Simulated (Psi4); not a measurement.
# B3LYP/def2-SVP (core potential) run of CI4 (tetraiodomethane)

What is the energy change on altering one bond length of CI4 (tetraiodomethane) at B3LYP/def2-SVP (core potential)? 

The results are computed with Psi4 1.11.

7 further runs of the same task are left out: 6 that didn't finish, 1 set aside as unsound or not needed. Runs told in other sessions of the task aren't counted.

**1. The structure to begin with**

CI4 has 5 atoms, charge 0, and is taken as a singlet. SMILES: `IC(I)(I)I`. Geometry: relaxed at PBE0-D4/def2-TZVP.

Bond lengths: I1–C2 2.148 Å, C2–I3 2.148 Å, C2–I4 2.148 Å, C2–I5 2.148 Å. Angles: I1–C2–I3 109.5°, I1–C2–I4 109.5°, I1–C2–I5 109.5°, I3–C2–I4 109.5°, I3–C2–I5 109.5°, I4–C2–I5 109.5°.

**2. The energy at B3LYP/def2-SVP (core potential)**

The input, ci4.inp:

```
memory 2200 MB

molecule geom {
  0 1
  I     -1.000650    -0.059800     1.900250
  C      0.000000     0.000000     0.000000
  I      1.661290    -1.362150     0.022250
  I     -1.373160    -0.570520    -1.550730
  I      0.712530     1.992460    -0.371770
  symmetry c1
  no_reorient
  no_com
}

set globals {
  basis def2-SVP
  puream true
  e_convergence 1e-09
  d_convergence 1e-08
  scf_type pk
  dft_radial_points 99
  dft_spherical_points 590
}

e_tot, wfn = energy('b3lyp', return_wfn=True)
oeprop(wfn, 'DIPOLE', 'MULLIKEN_CHARGES', 'QUADRUPOLE', title='B3LYP')
print_variables()
```

Command:

```bash
$ psi4 -n 1 ci4.inp ci4.out
```

ci4.out:

```text
[...]
    !!!  WARNING: ECP capability is in beta. Please check occupations closely.  !!!
[...]
  Running in c1 symmetry.
[...]
  Nuclear repulsion =  713.402436316913622
[...]
  Multiplicity = 1
[...]
  Nalpha       = 53
  Nbeta        = 53
[...]
    Number of basis functions: 118
[...]
   @RKS iter   1: -1228.86267263420541   -1.04876e+01   6.31215e-03 DIIS/ADIIS
[...]
   @RKS iter  11: -1229.19840307271238   -2.50111e-12   1.89249e-09 DIIS
[...]
    Orbital Energies [Eh]
    ---------------------
    Doubly Occupied:
       1A    -10.346640     2A     -6.863971     3A     -6.863971
       4A     -6.863971     5A     -6.863970     6A     -4.893185
       7A     -4.893185     8A     -4.893185     9A     -4.893184
      10A     -4.875004    11A     -4.875004    12A     -4.875004
      13A     -4.875003    14A     -4.875003    15A     -4.875002
      16A     -4.875002    17A     -4.875002    18A     -1.940880
      19A     -1.940602    20A     -1.940602    21A     -1.940602
      22A     -1.935130    23A     -1.935130    24A     -1.935130
      25A     -1.935129    26A     -1.935129    27A     -1.934987
      28A     -1.934987    29A     -1.934987    30A     -1.919690
      31A     -1.919690    32A     -1.919690    33A     -1.919683
      34A     -1.919683    35A     -1.919661    36A     -1.919661
[...]
  @RKS Final Energy: -1229.19840307271238
   => Energetics <=
    Nuclear Repulsion Energy =            713.4024363169136222
    One-Electron Energy =               -3547.1823361744618524
    Two-Electron Energy =                1681.3283739762416644
    DFT Exchange-Correlation Energy =     -76.7468771914060284
    Empirical Dispersion Energy =           0.0000000000000000
    VV10 Nonlocal Energy =                  0.0000000000000000
    Total Energy =                      -1229.1984030727123809
[...]
 Multipole Moments:
 ------------------------------------------------------------------------------------
     Multipole            Electronic (a.u.)      Nuclear  (a.u.)        Total (a.u.)
 ------------------------------------------------------------------------------------
 L = 1.  Multiply by 2.5417464519 to convert [e a0] to [Debye]
 Dipole X            :         -0.0004715            0.0004724            0.0000009
 Dipole Y            :          0.0004746           -0.0004724            0.0000022
 Dipole Z            :         -0.0000022           -0.0000000           -0.0000022
 Magnitude           :                                                    0.0000032
 L = 2.  Multiply by 1.3450342976 to convert [e a0^2] to [Debye ang]
 Quadrupole XX       :       -630.7763072          549.4487014          -81.3276058
 Quadrupole XY       :         -0.0013370            0.0013805            0.0000436
[...]
  Mulliken Charges: (a.u.)
   Center  Symbol    Alpha    Beta     Spin     Total
       1     I    12.42073 12.42073  0.00000  0.15853
       2     C     3.31707  3.31707  0.00000 -0.63414
       3     I    12.42073 12.42073  0.00000  0.15853
       4     I    12.42073 12.42073  0.00000  0.15853
       5     I    12.42073 12.42073  0.00000  0.15854
   Total alpha = 53.00000, Total beta = 53.00000, Total charge =  0.00000
  Variable Map:
  ----------------------------------------------------------------------------
  "CURRENT ENERGY"              =>   -1229.198403072712
[...]
```

Wall time 13 s (1 thread of Intel Xeon 6975P-C (Granite Rapids), shared host); peak memory 0.68 GiB.

**3. The distorted shape at the same level**

The input, calc.py:

```python
import psi4

psi4.set_memory(2200000000)
psi4.set_num_threads(1)
psi4.core.set_output_file('output.dat', False)

molecule = psi4.geometry("""
I
C 1 2.148447
I 2 3.8672 1 109.47152
I 2 2.148447 1 109.47117 3 119.99979
I 2 2.148443 4 109.47169 1 -120.00013
symmetry c1
""")

psi4.set_options({
    'basis': 'def2-SVP',
    'puream': True,
    'e_convergence': 1e-09,
    'd_convergence': 1e-08,
    'scf_type': 'pk',
    'dft_radial_points': 99,
    'dft_spherical_points': 590,
})

e_tot, wfn = psi4.energy("b3lyp", return_wfn=True)
psi4.oeprop(wfn, "LOWDIN_CHARGES", "QUADRUPOLE", "WIBERG_LOWDIN_INDICES", title="B3LYP")
print(f'total energy {e_tot:.8f} hartree = {e_tot * 27.211386:.5f} eV')
for k, v in sorted(psi4.core.scalar_variables().items()):
    print(f'{k:45s} {v:18.10f}')
```

Command:

```bash
$ python calc.py
```

output.dat:

```text
[...]
    !!!  WARNING: ECP capability is in beta. Please check occupations closely.  !!!
[...]
  Running in c1 symmetry.
[...]
  Nuclear repulsion =  612.179144850654211
[...]
  Multiplicity = 1
[...]
  Nalpha       = 53
  Nbeta        = 53
[...]
    Number of basis functions: 118
[...]
   @RKS iter   1: -1228.62131473963564   -1.08764e+01   6.96938e-03 DIIS/ADIIS
[...]
   @RKS iter  22: -1229.12193439862654   -4.09273e-12   1.40461e-09 DIIS
[...]
    Orbital Energies [Eh]
    ---------------------
    Doubly Occupied:
       1A    -10.359213     2A     -6.889945     3A     -6.889945
       4A     -6.889944     5A     -6.811840     6A     -4.918172
       7A     -4.918171     8A     -4.918171     9A     -4.902547
      10A     -4.902547    11A     -4.902546    12A     -4.900350
      13A     -4.900349    14A     -4.900349    15A     -4.839064
      16A     -4.823615    17A     -4.823615    18A     -1.965909
      19A     -1.965732    20A     -1.965732    21A     -1.961443
      22A     -1.961352    23A     -1.961352    24A     -1.959679
      25A     -1.959678    26A     -1.959556    27A     -1.946398
      28A     -1.946398    29A     -1.946372    30A     -1.946329
      31A     -1.946314    32A     -1.946314    33A     -1.885618
      34A     -1.881395    35A     -1.881395    36A     -1.868548
[...]
  @RKS Final Energy: -1229.12193439862654
   => Energetics <=
    Nuclear Repulsion Energy =            612.1791448506542110
    One-Electron Energy =               -3344.3300659765300225
    Two-Electron Energy =                1579.6561849012673520
    DFT Exchange-Correlation Energy =     -76.6271981740181616
    Empirical Dispersion Energy =           0.0000000000000000
    VV10 Nonlocal Energy =                  0.0000000000000000
    Total Energy =                      -1229.1219343986265358
[...]
 Multipole Moments:
 ------------------------------------------------------------------------------------
     Multipole            Electronic (a.u.)      Nuclear  (a.u.)        Total (a.u.)
 ------------------------------------------------------------------------------------
 L = 1.  Multiply by 2.5417464519 to convert [e a0] to [Debye]
 Dipole X            :         -0.0000046           -0.0000027           -0.0000074
 Dipole Y            :         -0.6263476            2.7193006            2.0929529
 Dipole Z            :          0.2214572           -0.9614333           -0.7399761
 Magnitude           :                                                    2.2199136
 L = 2.  Multiply by 1.3450342976 to convert [e a0^2] to [Debye ang]
 Quadrupole XX       :       -628.9605850          549.4491122          -79.5114729
 Quadrupole XY       :         -0.0007423            0.0007369           -0.0000055
[...]
```

Standard output:

```text
total energy -1229.12193440 hartree = -33446.11140 eV
CURRENT ENERGY                                  -1229.1219343986
CURRENT REFERENCE ENERGY                        -1229.1219343986
DD SOLVATION ENERGY                                 0.0000000000
DFT FUNCTIONAL TOTAL ENERGY                     -1229.1219343986
DFT TOTAL ENERGY                                -1229.1219343986
DFT VV10 ENERGY                                     0.0000000000
DFT XC ENERGY                                     -76.6271981740
GRID ELECTRONS ALPHA                               53.0000000930
GRID ELECTRONS BETA                                53.0000000930
GRID ELECTRONS TOTAL                              106.0000001859
NUCLEAR REPULSION ENERGY                          612.1791448507
ONE-ELECTRON ENERGY                             -3344.3300659765
PCM POLARIZATION ENERGY                             0.0000000000
PE ENERGY                                           0.0000000000
SCF ITERATION ENERGY                            -1229.1219343986
SCF ITERATIONS                                     22.0000000000
SCF TOTAL ENERGY                                -1229.1219343986
TWO-ELECTRON ENERGY                              1579.6561849013
XC GRID RADIAL POINTS                              99.0000000000
XC GRID SPHERICAL POINTS                          590.0000000000
XC GRID TOTAL POINTS                           256534.0000000000
```

Wall time 17 s (1 thread of Intel Xeon 6975P-C (Granite Rapids), shared host); peak memory 0.69 GiB.

**4. Summary of results**

At B3LYP/def2-SVP (core potential):

| quantity | value |
| --- | --- |
| first shape: total energy | -1229.19840 Eh |
| first shape: dipole moment | 0.00 D |
| first shape: HOMO energy | -6.92 eV |
| first shape: LUMO energy | -3.38 eV |
| first shape: HOMO–LUMO gap | 3.55 eV |
| distorted shape: total energy | -1229.12193 Eh |
| distorted shape: dipole moment | 5.64 D |
| distorted shape: HOMO energy | -6.40 eV |
| distorted shape: LUMO energy | -5.48 eV |
| distorted shape: HOMO–LUMO gap | 0.92 eV |
| energy change with the C2–I3 bond stretched from 2.148 to 3.867 Å | 2.081 eV |

In words: One bond (distorted shape) is far stretched, which a spin-restricted single reference describes badly; a broken-symmetry solution may lie lower. With the C2–I3 bond stretched from 2.148 to 3.867 Å the energy rises by 2.08 eV (201 kJ/mol). The first shape isn't relaxed at this level, so the change isn't measured from a minimum. A restricted reference can't describe the breaking bond well at this length. Mulliken charges (first shape) run from -0.63 on C2 to +0.16 on I5.
